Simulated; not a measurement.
# Y3Cu: structure types compared, part 3 of 3

2 trial structures of Y3Cu are relaxed, then compared.

DFT PBE, scalar-relativistic, plane waves, PAW. The steps go on from the part before.

### 9 Coarse relaxation (candidate B)

The input, input.yaml:

```yaml
crystal:
  lattice:
    - [4.7386819926, 0.0, 0.0]
    - [-2.3693409963, 4.1038189861, 0.0]
    - [0.0, 0.0, 5.0011871051]
  atoms:
    - { symbol: "Y", position: [0.0, 0.0, 0.5] }
    - { symbol: "Y", position: [0.3333333333, 0.6666666667, 0.0] }
    - { symbol: "Y", position: [0.6666666667, 0.3333333333, 0.0] }
    - { symbol: Cu, position: [0.0, 0.0, 0.0] }
basis:
  ecutwfc: 420
kpoints:
  mp_grid: { grid: [6, 6, 4] }
hamiltonian:
  xc: pbe
scf:
  occupations: { method: gaussian, width: 0.1 }
  lower_state_search: "off"
output:
  forces: true
  stress: true
  eigenvalues: true
relax:
  adjacent_minimum: "off"
  f_tol: 0.04
  max_steps: 70
  cell: { stress_tol: 0.4 }
```

Launch:

```
$ dft run input.yaml --threads 1 --pin off --max-ram 2560MiB --backend cpu --events-out ev --progress --plain --runs-dir out
```

What it wrote:

```text
Warning: RAYON_NUM_THREADS=1 ignored (pool sized by the plan → 1); use --threads N
Engine: dft, x86_64-unknown-linux-gnu
Pseudopotentials: kind: paw
Pseudopotential: Y, paw, valence charge 11, recommended cutoff 420 eV (normal), Y.paw
Pseudopotential: Cu, paw, valence charge 19, recommended cutoff 420 eV (normal), Cu.paw
Functional definition: PBE
  parameter kappa = 0.804
  parameter beta = 0.06672455060314922
  exchange = pbe_x(kappa = kappa, mu = beta*pi^2/3)
  correlation = pbe_c(beta = beta)
Crystal: 4 atoms, lattice volume = 97.257 Å³
Basis set: ecut = 420 eV, 1895 PW (Γ), exchange–correlation on 64×64×72 points (8 copies of the dense FFT grid, shifted against one another)
Bands: 32, of which v1, the nominal top of the filled ones, is band 26 counted from 1 (25 counted from 0)
Symmetry: 24 space group operations
Space group: P6/mmm (ITA 191), of the structure as read, at distance tolerance 4.6e-5 Å
k-points: 21 of 144
Non-local potential: Y, projectors of the file, l = 0: 3, l = 1: 2, l = 2: 2, l = 3: 1
Non-local potential: Cu, projectors of the file, l = 0: 3, l = 1: 2, l = 2: 3, l = 3: 1
PAW form: soft (Blöchl's): semilocal exchange-correlation on the pseudo side does not see the compensation charge
PAW one-centre angular grid: Y, 590 points (default); XC on 64 Gauss nodes
PAW one-centre angular grid: Cu, 590 points (default); XC on 64 Gauss nodes
Initial density: superposition of atomic densities (neutral atoms: chi_scale 0, normalization atom), corrected by the library's trained network
Initial wavefunctions: pseudopotential atomic-orbital guess
Functional: x = pbe(κ = 0.804, μ = 0.2195149727645171), c = pbe(β = 0.06672455060314922)
SCF iter   1: F=—  HF=-18168.611449 eV  |F-HF|=—  |Δ(HF+E_count)|=         —  Δρ=5.75e-3  dr2=3.59e-2  ethr=1.77e-3  ⟨swp⟩=5.3  Hψ=2426  notcnv=0
preconditioner: auto → Kerker (q_TF=auto, 2.458 Å⁻¹)  [metal: Δε(μ)=0.023 eV  Ē_g=4.439 eV  σ=0.100 eV  W_gap=0.13  n_scr=20 (ndim 8)  ℏωp=16.8 eV  f_vac=0.000  D(μ)=7.16/eV (n_scr^D=70)]
SCF iter   2: F=—  HF=-18168.609745 eV  |F-HF|=—  |Δ(HF+E_count)|=   1.70e-3  Δρ=2.87e-3  dr2=9.86e-3  ethr=6.90e-5  ⟨swp⟩=2.1  Hψ=985  notcnv=0
SCF iter   3: F=—  HF=-18168.608925 eV  |F-HF|=—  |Δ(HF+E_count)|=   8.20e-4  Δρ=2.11e-3  dr2=3.71e-3  ethr=1.90e-5  ⟨swp⟩=2.0  Hψ=843  notcnv=0  defer=2
SCF iter   4: F=—  HF=-18168.608370 eV  |F-HF|=—  |Δ(HF+E_count)|=   5.55e-4  Δρ=4.66e-4  dr2=1.76e-4  ethr=7.13e-6  ⟨swp⟩=2.0  Hψ=777  notcnv=0  defer=2
SCF iter   5: F=—  HF=-18168.608393 eV  |F-HF|=—  |Δ(HF+E_count)|=   2.30e-5  Δρ=9.54e-5  dr2=2.29e-5  ethr=3.38e-7  ⟨swp⟩=2.0  Hψ=881  notcnv=0  defer=2
SCF iter   6: F=—  HF=-18168.608384 eV  |F-HF|=—  |Δ(HF+E_count)|=   8.15e-6  Δρ=3.32e-5  dr2=3.02e-6  ethr=4.41e-8  ⟨swp⟩=2.0  Hψ=824  notcnv=0  defer=2
SCF iter   7: F=—  HF=-18168.608385 eV  |F-HF|=—  |Δ(HF+E_count)|=   4.31e-7  Δρ=1.82e-5  dr2=5.52e-7  ethr=5.81e-9  ⟨swp⟩=2.1  Hψ=1055  notcnv=0  defer=2
SCF iter   8: F=-18168.608385 eV  HF=-18168.608385 eV  |F-HF|=1.35e-8  |Δ(HF+E_count)|=   8.88e-8  Δρ=2.62e-6  dr2=1.74e-8  ethr=1.92e-10  ⟨swp⟩=6.1  Hψ=2698  notcnv=0
SCF 1 converged in 8 iterations: F = -18168.608385 eV  dr2 = 1.74e-8
relax step   1: F+E_penalty+E_count = -18168.60838470 eV  Δ(F+E_penalty+E_count) = +0.000e0 eV  max|allowed force component| = 6.939e-17 eV/Å  Δτ_max = 0.0000 Å  P = +15.947 GPa  Ω = 97.257 Å³  (8 SCF iters, dr2 threshold 1.00e-7 eV, accepted)
Crystal: 4 atoms, lattice volume = 108.773 Å³
Basis set: ecut = 420 eV, 2111 PW (Γ), exchange–correlation on 64×64×72 points (8 copies of the dense FFT grid, shifted against one another)
Initial density: handed on by an earlier stage of this run
Initial wavefunctions: those handed on with the density
iter 1 solved again at ethr=3.04e-3 eV; its pass at ethr=3.10e-3 eV (dr2=1.58e0 eV) is discarded
SCF iter   1: F=—  HF=-18169.801170 eV  |F-HF|=—  |Δ(HF+E_count)|=         —  Δρ=3.73e-2  dr2=1.59e0  ethr=3.04e-3  ⟨swp⟩=1.0  Hψ=3714  notcnv=0
preconditioner: auto → Kerker (q_TF=auto, 2.413 Å⁻¹)  [metal: Δε(μ)=0.020 eV  Ē_g=4.602 eV  σ=0.100 eV  W_gap=0.11  n_scr=20 (ndim 8)  ℏωp=15.9 eV  f_vac=0.000  D(μ)=7.52/eV (n_scr^D=82)]
SCF iter   2: F=—  HF=-18169.780167 eV  |F-HF|=—  |Δ(HF+E_count)|=   2.10e-2  Δρ=4.62e-2  dr2=1.41e0  ethr=3.04e-3  ⟨swp⟩=3.1  Hψ=1406  notcnv=0
SCF iter   3: F=—  HF=-18169.557572 eV  |F-HF|=—  |Δ(HF+E_count)|=   2.23e-1  Δρ=7.02e-3  dr2=1.18e-1  ethr=2.72e-3  ⟨swp⟩=2.0  Hψ=1140  notcnv=0  defer=19
SCF iter   4: F=—  HF=-18169.539182 eV  |F-HF|=—  |Δ(HF+E_count)|=   1.84e-2  Δρ=1.21e-2  dr2=1.22e-1  ethr=2.26e-4  ⟨swp⟩=2.0  Hψ=956  notcnv=0  defer=20
SCF iter   5: F=—  HF=-18169.528218 eV  |F-HF|=—  |Δ(HF+E_count)|=   1.10e-2  Δρ=8.78e-4  dr2=3.14e-3  ethr=2.26e-4  ⟨swp⟩=2.0  Hψ=1047  notcnv=0  defer=19
SCF iter   6: F=—  HF=-18169.527602 eV  |F-HF|=—  |Δ(HF+E_count)|=   6.16e-4  Δρ=7.18e-4  dr2=5.74e-4  ethr=6.04e-6  ⟨swp⟩=2.0  Hψ=822  notcnv=0  defer=19
SCF iter   7: F=—  HF=-18169.527556 eV  |F-HF|=—  |Δ(HF+E_count)|=   4.60e-5  Δρ=1.43e-4  dr2=3.69e-5  ethr=1.10e-6  ⟨swp⟩=2.0  Hψ=768  notcnv=0  defer=19
SCF iter   8: F=—  HF=-18169.527545 eV  |F-HF|=—  |Δ(HF+E_count)|=   1.09e-5  Δρ=2.20e-5  dr2=5.42e-7  ethr=7.09e-8  ⟨swp⟩=2.0  Hψ=837  notcnv=0  defer=19
SCF iter   9: F=—  HF=-18169.527545 eV  |F-HF|=—  |Δ(HF+E_count)|=   1.53e-7  Δρ=2.25e-5  dr2=4.85e-7  ethr=7.69e-10  ⟨swp⟩=8.3  Hψ=3002  notcnv=0
SCF iter  10: F=-18169.527545 eV  HF=-18169.527545 eV  |F-HF|=5.96e-9  |Δ(HF+E_count)|=   4.39e-8  Δρ=2.60e-6  dr2=8.55e-9  ethr=7.69e-10  ⟨swp⟩=3.0  Hψ=2218  notcnv=0
SCF 2 converged in 10 iterations: F = -18169.527545 eV  dr2 = 8.55e-9
relax step   2: F+E_penalty+E_count = -18169.52754519 eV  Δ(F+E_penalty+E_count) = -9.192e-1 eV  max|allowed force component| = 1.156e-16 eV/Å  Δτ_max = 0.0000 Å  P = +6.740 GPa  Ω = 108.773 Å³  energy of the carried Pulay correction = -8.499e-4 eV  (10 SCF iters, dr2 threshold 4.00e-7 eV, accepted)
Crystal: 4 atoms, lattice volume = 119.253 Å³
Basis set: ecut = 420 eV, 2375 PW (Γ), exchange–correlation on 64×64×72 points (8 copies of the dense FFT grid, shifted against one another)
iter 1 solved again at ethr=2.16e-3 eV; its pass at ethr=3.10e-3 eV (dr2=1.12e0 eV) is discarded
SCF iter   1: F=—  HF=-18170.054086 eV  |F-HF|=—  |Δ(HF+E_count)|=         —  Δρ=3.05e-2  dr2=1.13e0  ethr=2.16e-3  ⟨swp⟩=1.0  Hψ=3876  notcnv=0
preconditioner: auto → Kerker (q_TF=auto, 2.376 Å⁻¹)  [metal: Δε(μ)=0.001 eV  Ē_g=4.247 eV  σ=0.100 eV  W_gap=0.00  n_scr=20 (ndim 8)  ℏωp=15.2 eV  f_vac=0.000  D(μ)=8.03/eV (n_scr^D=82)]
SCF iter   2: F=—  HF=-18170.056788 eV  |F-HF|=—  |Δ(HF+E_count)|=   2.70e-3  Δρ=3.87e-2  dr2=1.08e0  ethr=2.16e-3  ⟨swp⟩=3.0  Hψ=1410  notcnv=0
SCF iter   3: F=—  HF=-18169.889475 eV  |F-HF|=—  |Δ(HF+E_count)|=   1.67e-1  Δρ=5.70e-3  dr2=6.56e-2  ethr=2.08e-3  ⟨swp⟩=2.0  Hψ=1135  notcnv=0  defer=18
SCF iter   4: F=—  HF=-18169.878148 eV  |F-HF|=—  |Δ(HF+E_count)|=   1.13e-2  Δρ=9.94e-3  dr2=9.29e-2  ethr=1.26e-4  ⟨swp⟩=2.0  Hψ=937  notcnv=0  defer=20
SCF iter   5: F=—  HF=-18169.870477 eV  |F-HF|=—  |Δ(HF+E_count)|=   7.67e-3  Δρ=3.17e-3  dr2=1.04e-2  ethr=1.26e-4  ⟨swp⟩=1.8  Hψ=837  notcnv=0  defer=19
SCF iter   6: F=—  HF=-18169.869509 eV  |F-HF|=—  |Δ(HF+E_count)|=   9.68e-4  Δρ=6.67e-4  dr2=5.34e-4  ethr=2.00e-5  ⟨swp⟩=1.3  Hψ=702  notcnv=0  defer=19
SCF iter   7: F=—  HF=-18169.869484 eV  |F-HF|=—  |Δ(HF+E_count)|=   2.53e-5  Δρ=4.29e-4  dr2=2.39e-4  ethr=1.03e-6  ⟨swp⟩=2.0  Hψ=775  notcnv=0  defer=19
SCF iter   8: F=—  HF=-18169.869457 eV  |F-HF|=—  |Δ(HF+E_count)|=   2.71e-5  Δρ=2.73e-5  dr2=1.25e-6  ethr=4.60e-7  ⟨swp⟩=2.0  Hψ=781  notcnv=0  defer=19
SCF iter   9: F=—  HF=-18169.869457 eV  |F-HF|=—  |Δ(HF+E_count)|=   7.16e-7  Δρ=3.11e-5  dr2=1.04e-6  ethr=7.69e-10  ⟨swp⟩=9.2  Hψ=3357  notcnv=0
SCF iter  10: F=-18169.869457 eV  HF=-18169.869457 eV  |F-HF|=1.09e-7  |Δ(HF+E_count)|=   7.78e-8  Δρ=1.13e-5  dr2=1.33e-7  ethr=7.69e-10  ⟨swp⟩=3.0  Hψ=2205  notcnv=0
SCF 3 converged in 10 iterations: F = -18169.869457 eV  dr2 = 1.33e-7
relax step   3: F+E_penalty+E_count = -18169.86945721 eV  Δ(F+E_penalty+E_count) = -3.419e-1 eV  max|allowed force component| = 2.405e-16 eV/Å  Δτ_max = 0.0000 Å  P = +1.270 GPa  Ω = 119.253 Å³  energy of the carried Pulay correction = -1.541e-3 eV  (10 SCF iters, dr2 threshold 4.00e-7 eV, accepted)
[... 12 lines left out ...]
relax step   4: F+E_penalty+E_count = -18169.90861603 eV  Δ(F+E_penalty+E_count) = -3.916e-2 eV  max|allowed force component| = 1.018e-16 eV/Å  Δτ_max = 0.0000 Å  P = -0.099 GPa  Ω = 122.504 Å³  energy of the carried Pulay correction = -1.737e-3 eV  (7 SCF iters, dr2 threshold 4.00e-7 eV, accepted)
[... 11 lines left out ...]
relax step   5: F+E_penalty+E_count = -18169.92017623 eV  Δ(F+E_penalty+E_count) = -1.156e-2 eV  max|allowed force component| = 1.018e-16 eV/Å  Δτ_max = 0.0000 Å  P = +0.074 GPa  Ω = 121.857 Å³  energy of the carried Pulay correction = -1.690e-3 eV  (7 SCF iters, dr2 threshold 4.00e-7 eV, accepted)
[... 12 lines left out ...]
relax step   6: F+E_penalty+E_count = -18169.93680293 eV  Δ(F+E_penalty+E_count) = -1.663e-2 eV  max|allowed force component| = 1.087e-16 eV/Å  Δτ_max = 0.0000 Å  P = +0.378 GPa  Ω = 121.857 Å³  stress off target by 6.07e-1 GPa  SCF on the basis re-selected at this cell (its energy is not comparable with the rows above)  (7 SCF iters)
[... 12 lines left out ...]
relax step   7: F+E_penalty+E_count = -18169.94000870 eV  Δ(F+E_penalty+E_count) = -3.206e-3 eV  max|allowed force component| = 1.133e-16 eV/Å  Δτ_max = 0.0000 Å  P = +0.015 GPa  Ω = 122.892 Å³  energy of the carried Pulay correction = -6.694e-5 eV  (7 SCF iters, dr2 threshold 4.00e-7 eV, accepted)
iter 1 solved again at ethr=2.62e-7 eV; its pass at ethr=3.10e-3 eV (dr2=1.36e-4 eV) is discarded
SCF iter   1: F=—  HF=-18169.939947 eV  |F-HF|=—  |Δ(HF+E_count)|=         —  Δρ=1.32e-4  dr2=4.64e-7  ethr=2.62e-7  ⟨swp⟩=3.0  Hψ=4367  notcnv=0
preconditioner: auto → Kerker (q_TF=auto, 2.364 Å⁻¹)  [metal: Δε(μ)=0.035 eV  Ē_g=3.807 eV  σ=0.100 eV  W_gap=0.20  n_scr=26 (ndim 8)  ℏωp=15.0 eV  f_vac=0.000  D(μ)=7.52/eV (n_scr^D=70)]
SCF iter   2: F=—  HF=-18169.940038 eV  |F-HF|=—  |Δ(HF+E_count)|=   9.01e-5  Δρ=6.70e-5  dr2=1.35e-7  ethr=8.92e-10  ⟨swp⟩=2.0  Hψ=787  notcnv=0
SCF iter   3: F=—  HF=-18169.940071 eV  |F-HF|=—  |Δ(HF+E_count)|=   3.39e-5  Δρ=4.74e-6  dr2=1.56e-8  ethr=2.60e-10  ⟨swp⟩=2.0  Hψ=769  notcnv=0
iter 4 did not close the SCF: its close was put off for the readings that it lacked (scf_convergence_deferred on its scf_iter line)
SCF iter   4: F=-18169.940071 eV  HF=-18169.940071 eV  |F-HF|=6.55e-11  |Δ(HF+E_count)|=   3.95e-9  Δρ=7.52e-7  dr2=1.48e-9  ethr=3.00e-11  ⟨swp⟩=2.0  Hψ=820  notcnv=0
iter 5 did not close the SCF: its close was put off for the readings that it lacked (scf_convergence_deferred on its scf_iter line)
SCF iter   5: F=-18169.940071 eV  HF=-18169.940071 eV  |F-HF|=1.13e-10  |Δ(HF+E_count)|=  7.42e-10  Δρ=2.77e-7  dr2=2.62e-10  ethr=2.84e-12  ⟨swp⟩=2.2  Hψ=790  notcnv=0
SCF iter   6: F=-18169.940071 eV  HF=-18169.940071 eV  |F-HF|=1.46e-11  |Δ(HF+E_count)|=  2.91e-11  Δρ=1.15e-7  dr2=1.66e-11  ethr=1.00e-12  ⟨swp⟩=2.0  Hψ=1935  notcnv=0
SCF 8 converged in 6 iterations: F = -18169.940071 eV  dr2 = 1.66e-11
relax step   8: F+E_penalty+E_count = -18169.94007145 eV  Δ(F+E_penalty+E_count) = -6.274e-5 eV  max|allowed force component| = 9.946e-17 eV/Å  Δτ_max = 0.0000 Å  P = +0.013 GPa  Ω = 122.892 Å³  stress off target by 2.36e-2 GPa  SCF on the basis re-selected at this cell (its energy is not comparable with the rows above)  (6 SCF iters)
basis re-selected at this cell: Δ(F+E_penalty+E_count) = -6.274e-5 eV, ΔP = -0.002 GPa vs the last step (what re-selecting the basis moved, of the pressure what is left beyond the Pulay correction that the steps carried, after the strain that the cell walked since its last selection, with what the two solves' SCF thresholds leave and, on support functions, any second-order correction that the steps lacked; it is no measure of the basis error at this ecutwfc). This SCF's stress stands 2.36e-2 GPa from its target on what of the cell is left free (relax.cell.stress_tol is 4.00e-1 GPa) and its largest allowed force component is 9.95e-17 eV/Å (relax.f_tol is 4.00e-2 eV/Å): within both
SCF converged after 6 iterations
Free energy (F): -18169.940071 eV
Harris-Foulkes:  -18169.940071 eV  (|F-HF|=1.46e-11)
Internal energy: -18169.902472 eV  (E = F + TS)
E sigma→0 (E₀):  -18169.921272 eV
Entropy (-TS):   -0.037600 eV (-9.400 meV/atom)
Fermi energy:    8.763845 eV
--- Per-component energies (eV) ---
  E_band       = -918.860743
  E_kinetic    = 1213.675969
  E_local      = -8646.972819  (includes V_loc(G=0)·N_el)
  E_nonlocal   = 533.070695
  E_hartree    = 3647.123289
  E_xc         = -608.523286
  E_vxc        = -711.396437  (∫ρ·V_xc dr)
  E_paw        = -10133.377948  (= ΣΔE_a)
  E_vpaw       = -601.484766  (= ΣTr[D̂ρ^β])
  E_aug_tail   = 0.000276  (compensation charges beyond the density's cutoff)
  E_ewald      = -4174.898648
  E_smearing   = -0.037600  (= −TS)
  E_closure    = 0.000000  (closes the sum)
  Σ components = -18169.940071   (vs F -18169.940071, Δ=0.00e0)
--- Forces (eV/Å), atoms counted from 1 ---
  atom   1  Y      0.00000000     0.00000000     0.00000000
  atom   2  Y      0.00000000     0.00000000    -0.00000000
  atom   3  Y     -0.00000000    -0.00000000     0.00000000
  atom   4  Cu     0.00000000    -0.00000000     0.00000000
  max |Σ_I F_I| component: 9.25e-18 eV/Å
--- Stress (GPa, compression-positive) ---
        0.008196       0.000000       0.000000
        0.000000       0.008196      -0.000000
        0.000000      -0.000000       0.023633
  P = ⅓ Tr σ = 0.0133 GPa (0.133 kbar)
--- Band table (eV; the first three rows and the last of 21) ---
  k-point 0: bands = ["-104.7050", "-62.3112", "-61.9282", "-61.9282", "-34.2296", "-34.1907", "-34.0093", "-14.4993", "-14.4993", "-14.3580", "-14.1840", "-14.1840", "-14.1511", "-13.9917", "-13.7804", "-13.7804", "3.3752", "4.5249", "4.8616", "4.8616", "5.4358", "5.4358", "7.2055", "8.2575", "8.2575", "9.6544", "9.6544", "9.7841", "9.7841", "10.4764", "10.4764", "10.6443"]
  k-point 1: bands = ["-104.7050", "-62.3112", "-61.9282", "-61.9282", "-34.2262", "-34.1926", "-34.0092", "-14.4989", "-14.4989", "-14.3669", "-14.1804", "-14.1804", "-14.1756", "-13.9946", "-13.7846", "-13.7846", "3.8367", "4.7541", "4.9655", "4.9655", "5.4446", "5.4446", "7.1931", "7.9009", "7.9009", "8.8261", "8.8261", "9.6590", "10.3793", "10.3793", "10.8928", "10.8928"]
  k-point 2: bands = ["-104.7050", "-62.3112", "-61.9282", "-61.9282", "-34.2222", "-34.1950", "-34.0091", "-14.4985", "-14.4985", "-14.3767", "-14.1989", "-14.1768", "-14.1768", "-13.9975", "-13.7890", "-13.7890", "4.3076", "5.0846", "5.0846", "5.3370", "5.4539", "5.4539", "6.6404", "7.5845", "7.5845", "8.4749", "8.4749", "9.5062", "10.4826", "10.4826", "10.6661", "11.3599"]
  k-point 20: bands = ["-104.7050", "-62.3112", "-61.9282", "-61.9282", "-34.2221", "-34.1029", "-34.1029", "-14.6338", "-14.3400", "-14.2123", "-14.2123", "-14.1488", "-14.1488", "-14.0657", "-14.0657", "-13.6788", "5.0065", "5.0554", "5.0554", "5.2612", "5.2612", "5.8790", "7.0235", "7.4267", "7.4267", "8.6119", "8.6119", "9.9266", "9.9790", "9.9790", "10.0034", "10.6340"]
--- Relaxed structure (6 steps of the walk, 6 accepted, 2 SCFs on fresh bases) ---
  F+E_penalty+E_count = -18169.94007145 eV   max|allowed force component| = 9.946e-17 eV/Å   (the final SCF, on the basis selected at the relaxed cell)
  cell:  # Å, volume = 122.8922 Å³
    - [5.339154839908552, 1.653777896183228e-33, -1.9845334754198728e-34]
    - [-2.669577419954276, 4.623843726099443, 9.922667377099364e-35]
    - [-4.887094674314709e-34, 0.0, 4.977929474229362]
  atoms:
    - { symbol: Y, position: [-4.953602150543829e-35, -1.8332104488020602e-34, 0.5000000000000001] }
    - { symbol: Y, position: [0.3333333333333334, 0.666666666666667, 3.118864790442453e-35] }
    - { symbol: Y, position: [0.6666666666666669, 0.3333333333333334, -8.11305985681011e-35] }
    - { symbol: Cu, position: [-7.11888859956108e-34, -6.012930272070757e-35, 5.646047836074281e-35] }
```

Wall time 31 s (1 thread of Intel Xeon at 2.60GHz (Ice Lake), shared host); peak memory 0.47 GiB.

The steps of the relaxation:

| step | E - E(step 1) (eV/cell) | largest force component (eV/Å) | pressure (GPa) | volume (Å³) |
| --- | --- | --- | --- | --- |
| 1 | 0.0000 | 0.0000 | 15.95 | 97.26 |
| 2 | -0.9192 | 0.0000 | 6.74 | 108.77 |
| 3 | -1.2611 | 0.0000 | 1.27 | 119.25 |
| 4 | -1.3002 | 0.0000 | -0.10 | 122.50 |
| 5 | -1.3118 | 0.0000 | 0.07 | 121.86 |
| 6 | -1.3284 | 0.0000 | 0.38 | 121.86 |
| 7 | -1.3316 | 0.0000 | 0.01 | 122.89 |
| 8 | -1.3317 | 0.0000 | 0.01 | 122.89 |

Step 1 is the start. Steps 6, 8 each repeat the geometry before them on a plane-wave basis chosen anew, so the energy can jump there without any move.

|  | before | after | change |
| --- | --- | --- | --- |
| a (Å) | 4.739 | 5.339 | +12.7 % |
| b (Å) | 4.739 | 5.339 | +12.7 % |
| c (Å) | 5.001 | 4.978 | -0.5 % |
| volume (Å³/atom) | 24.31 | 30.72 | +26.4 % |
| shortest distance (Å) | 2.501 | 2.489 | -0.5 % |
| space group (0.01 Å) | P6/mmm | P6/mmm | same |

Forces and stress were held to the start's 24 operations: a distortion of lower symmetry was not tested.

### 10 Relaxing cell and atoms (candidate B)

The input, input.yaml:

```yaml
crystal:
  lattice:
    - [5.3391548399, 0.0, 0.0]
    - [-2.66957742, 4.6238437261, 0.0]
    - [0.0, 0.0, 4.9779294742]
  atoms:
    - { symbol: "Y", position: [0.0, 0.0, 0.5] }
    - { symbol: "Y", position: [0.3333333333, 0.6666666667, 0.0] }
    - { symbol: "Y", position: [0.6666666667, 0.3333333333, 0.0] }
    - { symbol: Cu, position: [0.0, 0.0, 0.0] }
basis:
  ecutwfc: 420
kpoints:
  mp_grid: { grid: [12, 12, 10] }
hamiltonian:
  xc: pbe
scf:
  occupations: { method: gaussian, width: 0.1 }
output:
  forces: true
  stress: true
  eigenvalues: true
relax:
  adjacent_minimum: "off"
  f_tol: 0.01
  max_steps: 80
  cell: { stress_tol: 0.05 }
```

Launch:

```
$ dft run input.yaml --threads 1 --pin off --max-ram 2560MiB --backend cpu --events-out ev --progress --plain --runs-dir out
```

What it wrote, shortened:

```text
Warning: RAYON_NUM_THREADS=1 ignored (pool sized by the plan → 1); use --threads N
[...]
[... 4 set-up lines as earlier in the session ...]
[...]
Crystal: 4 atoms, lattice volume = 122.892 Å³
[...]
  cell:  # Å, volume = 122.9795 Å³
    - [5.3334713665375695, 2.88368140831649e-11, 0.0]
    - [-2.6667356832937585, 4.6189216937640225, 0.0]
    - [0.0, 0.0, 4.992089126109658]
  atoms:
    - { symbol: Y, position: [-2.9080007712687353e-35, -7.809776583220107e-36, 0.49999999999999994] }
    - { symbol: Y, position: [0.33333333333333337, 0.6666666666666667, 0.0] }
    - { symbol: Y, position: [0.6666666666666667, 0.3333333333333333, 0.0] }
    - { symbol: Cu, position: [-2.9777548822278e-35, -1.8222812027751306e-35, 0.0] }
```

Wall time 70 s (1 thread of Intel Xeon at 2.60GHz (Ice Lake), shared host); peak memory 0.69 GiB.

Step by step:

```
step  E - E(step 1) (eV/cell)  largest force component (eV/Å)  pressure (GPa)  volume (Å³)
   1                   0.0000                          0.0000            0.04       122.89
   2                  -0.0002                          0.0000            0.01       122.95
   3                  -0.0003                          0.0000            0.00       122.98
   4                  -0.0003                          0.0000            0.00       122.98
```

Step 1 is the start. Step 4 repeats the geometry before it on a plane-wave basis chosen anew for that cell, so its energy need not be comparable with the rows above.

|  | before | after | change |
| --- | --- | --- | --- |
| a (Å) | 5.339 | 5.333 | -0.1 % |
| b (Å) | 5.339 | 5.333 | -0.1 % |
| c (Å) | 4.978 | 4.992 | +0.3 % |
| volume (Å³/atom) | 30.72 | 30.74 | +0.1 % |
| shortest distance (Å) | 2.489 | 2.496 | +0.3 % |
| space group (0.01 Å) | P6/mmm | P6/mmm | same |

The run keeps the 24 symmetry operations of the start, so it could not have lowered the symmetry.

### 11 Ranking

What follows sums up all 3 parts.

Formation energies count from the elements, computed with the same settings in runs not shown here.

| candidate | start | space group at the end | atoms | volume (Å³/atom) | energy above the lowest (meV/atom) | gap on the mesh (eV) | formation energy (eV/atom) |
| --- | --- | --- | --- | --- | --- | --- | --- |
| A | A15 type (Pm-3n, No. 223) | Pm-3n | 8 | 26.66 | 0.0 | 0.00 | +0.162 |
| B | Li3N type (P6/mmm, No. 191) | P6/mmm | 4 | 30.74 | 154.0 | 0.00 | +0.316 |

A (Pm-3n) is lowest, 154 meV/atom under B. Other structures, not tried here, may lie lower. The lowest formation energy here, +0.16 eV/atom, is positive, so the elements lie lower than the structures tried; another structure of the compound can lie lower.
